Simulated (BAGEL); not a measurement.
**singlet C2H2FSi+, step by step**

We compute a single-point energy (singlet C2H2FSi+, HF/def2-SV(P)), then the energy (doublet C2H2FSi, NEVPT2(3,3)/def2-SV(P)), then a single-point energy (doublet C2H2FSi, CASPT2(3,3)/def2-SV(P)) of C2H2FSi. 

Program for the calculation: BAGEL 1.2.2.

## (1) Starting point

The species is C2H2FSi+ (6 atoms), meant as a singlet with charge +1. SMILES of the parent species: `C#C[SiH]F`. The Si3–H6 distance was set to 2.376 Å, away from the relaxed value. That shape belongs to the parent species and isn't relaxed for this state. At this shape a bond of the SMILES string is far longer than usual.

Bond lengths: C1–C2 1.209 Å, C2–Si3 1.806 Å, Si3–F4 1.599 Å, C1–H5 1.066 Å. Angles: C1–C2–Si3 173.2°, C2–Si3–F4 109.8°, C2–C1–H5 179.1°. A long bond or contact: Si3–H6 2.376 Å.

## (2) A single-point energy at HF/def2-SV(P) (density fitting with svp-jkfit) (run 1)

job.json

```json
{ "bagel": [

{
  "title": "molecule",
  "basis": "def2-sv_p_.json",
  "df_basis": "svp-jkfit",
  "geometry": [
    { "atom": "C", "xyz": [  0.78487318, -2.86975888, -3.11993594 ] },
    { "atom": "C", "xyz": [  0.78921955, -1.98857959, -1.01175748 ] },
    { "atom": "Si", "xyz": [  1.20099087, -0.70280993,  2.12310919 ] },
    { "atom": "F", "xyz": [ -0.34159256, -2.36387920,  4.12243943 ] },
    { "atom": "H", "xyz": [  0.75123605, -3.64303481, -4.98056028 ] },
    { "atom": "H", "xyz": [ -0.29687597,  3.52320539,  2.35138622 ] }
  ]
},
{
  "title": "hf",
  "charge": 1
},
{
  "title": "print",
  "file": "orbitals.molden",
  "orbitals": true
}

]}
```

The basis set def2-SV(P) is read from a file made from the Basis Set Exchange's data (not shown).

Command:

```console
$ BAGEL_NUM_THREADS=1 BAGEL job.json > job.out
```

Output:

```text
* using 1 threads per process

  ===============================================================
  ===============================================================

  *** Geometry ***

  { "atom" : "C", "xyz" : [      0.784873,     -2.869759,     -3.119936 ] },
  { "atom" : "C", "xyz" : [      0.789220,     -1.988580,     -1.011757 ] },
  { "atom" : "Si", "xyz" : [      1.200991,     -0.702810,      2.123109 ] },
  { "atom" : "F", "xyz" : [     -0.341593,     -2.363879,      4.122439 ] },
  { "atom" : "H", "xyz" : [      0.751236,     -3.643035,     -4.980560 ] },
  { "atom" : "H", "xyz" : [     -0.296876,      3.523205,      2.351386 ] },

  Number of auxiliary basis functions:      391

  Since a DF basis is specified, we compute 2- and 3-index integrals:
    o Being stored without compression. Storage requirement is 0.013 GB

  Number of basis functions:       64
  Number of electrons      :       37

    * METHOD: MOLECULE                             0.12

  *** RHF ***

  === Nuclear Repulsion ===
   127.8797565364

      * DIIS with orbital gradients will be used.

  === RHF iteration (def2-sv_p_.json) ===
      0       -464.36079424          0.02457204           0.03
      1       -464.49112635          0.01695318           0.03
      2       -464.56855443          0.00230557           0.03
[... 16 lines of this table left out ...]
     19       -464.57094646          0.00000001           0.03
    * SCF iteration converged.

    * Permanent dipole moment:
           (   -0.876933,    -1.301583,     0.619714) a.u.

    * METHOD: HF                                   0.75

    * METHOD: PRINT                                0.01

  ===============================================================
```

Run time: 1 s. Hardware: 1 thread of Arm Neoverse V1, shared host; peak memory 0.14 GiB.

## (3) Doublet neutral C2H2FSi: a single-point energy at NEVPT2(3,3)/def2-SV(P) (density fitting with svp-jkfit) (run 2)

input.json

```json
{ "bagel": [

{
  "title": "molecule",
  "basis": "def2-sv_p_.json",
  "df_basis": "svp-jkfit",
  "angstrom": false,
  "geometry": [
    { "atom": "C", "xyz": [  0.78487318, -2.86975888, -3.11993594 ] },
    { "atom": "C", "xyz": [  0.78921955, -1.98857959, -1.01175748 ] },
    { "atom": "Si", "xyz": [  1.20099087, -0.70280993,  2.12310919 ] },
    { "atom": "F", "xyz": [ -0.34159256, -2.36387920,  4.12243943 ] },
    { "atom": "H", "xyz": [  0.75123605, -3.64303481, -4.98056028 ] },
    { "atom": "H", "xyz": [ -0.29687597,  3.52320539,  2.35138622 ] }
  ]
},
{
  "title": "hf",
  "charge": 1
},
{
  "title": "casscf",
  "nstate": 1,
  "nact": 3,
  "nclosed": 17,
  "nspin": 1,
  "active": [16, 19, 20],
  "maxiter": 200,
  "natocc": true
},
{
  "title": "nevpt2",
  "nstate": 1,
  "nact": 3,
  "nclosed": 17,
  "nspin": 1,
  "active": [16, 19, 20],
  "maxiter": 200,
  "natocc": true,
  "ncore": 8
},
{
  "title": "print",
  "file": "orbitals.molden",
  "orbitals": true
}

]}
```

The basis set def2-SV(P) is read from a file made from the Basis Set Exchange's data (not shown).

Command:

```console
$ BAGEL_NUM_THREADS=1 BAGEL input.json > input.out
```

Output:

```text
* using 1 threads per process

  ===============================================================
  ===============================================================

  *** Geometry ***

[... 30 lines left out ...]
    * SCF iteration converged.
[... 1 line left out ...]
    * Permanent dipole moment:
[... 28 lines left out ...]
    * Second-order optimization converged. *
[... 11 lines left out ...]
     * ci vector, state   0, <S^2> = 0.7500
[... 8 lines left out ...]
    * METHOD: CASSCF                               2.16

    * freezing 8 orbitals

  === DF-NEVPT2 calculation ===

    * 3-index integral transformation done
    * assembly done

      NEVPT2 correlation energy:   -0.4819923896      0.08

          (+0)     -0.4271855743
          (+0)'    -0.0054635100
          (+1)     -0.0176300283
          (+1)'    -0.0004459265
          (+2)     -0.0004201931
          (-1)     -0.0224357579
          (-1)'    -0.0028085725
          (-2)     -0.0056028270

      NEVPT2 total energy:       -465.4143951431

    * METHOD: NEVPT2                               0.15

    * METHOD: PRINT                                0.01

  ===============================================================
```

It took 3.6 s on 1 thread of Arm Neoverse V1, shared host; peak memory 0.14 GiB.

## (4) Doublet neutral C2H2FSi: a single-point energy at CASPT2(3,3)/def2-SV(P) (density fitting with svp-jkfit) (run 3)

Changes to input.json since step 3:

```diff
@@ -6,3 +6,2 @@
   "df_basis": "svp-jkfit",
-  "angstrom": false,
   "geometry": [
@@ -31,13 +30,2 @@
 {
-  "title": "nevpt2",
-  "nstate": 1,
-  "nact": 3,
-  "nclosed": 17,
-  "nspin": 1,
-  "active": [16, 19, 20],
-  "maxiter": 200,
-  "natocc": true,
-  "ncore": 8
-},
-{
   "title": "print",
@@ -45,2 +33,12 @@
   "orbitals": true
+},
+{
+  "title": "smith",
+  "method": "caspt2",
+  "ms": true,
+  "xms": true,
+  "sssr": true,
+  "shift": 0.2,
+  "shift_imag": true,
+  "ncore": 8
 }
```

The basis set def2-SV(P) is read from a file made from the Basis Set Exchange's data (not shown).

Command:

```console
$ BAGEL_NUM_THREADS=1 BAGEL input.json > input.out
```

Output:

```text
* using 1 threads per process

  ===============================================================
  ===============================================================

  *** Geometry ***

[... 32 lines left out ...]
    * Permanent dipole moment:
[... 40 lines left out ...]
     * ci vector, state   0, <S^2> = 0.7500
[... 26 lines left out ...]
       #      aibj      arbs      arbi      airj      risj      airs      arst      rist         Etot      error   time
[... 8 lines left out ...]
      ------------------------------------------------------------------------------------------------------------------

    * CASPT2 energy : state  0     -465.4221821275
        w/o shift correction       -465.4189802763
        reference weight              0.8553689968

    * METHOD: SMITH                                0.30

  ===============================================================
```

Run time: 3.6 s. Hardware: 1 thread of Arm Neoverse V1, shared host; peak memory 0.14 GiB.

## (5) What came out

| quantity | value |
| --- | --- |
| run 1, HF/def2-SV(P): total energy | -464.57095 Eh |
| run 1, HF/def2-SV(P): HOMO energy | -16.90 eV |
| run 1, HF/def2-SV(P): LUMO energy | -8.07 eV |
| run 1, HF/def2-SV(P): HOMO–LUMO gap | 8.83 eV |
| doublet neutral C2H2FSi, run 2: total energy | -465.41440 Eh |
| doublet neutral C2H2FSi, run 3: total energy | -465.42218 Eh |
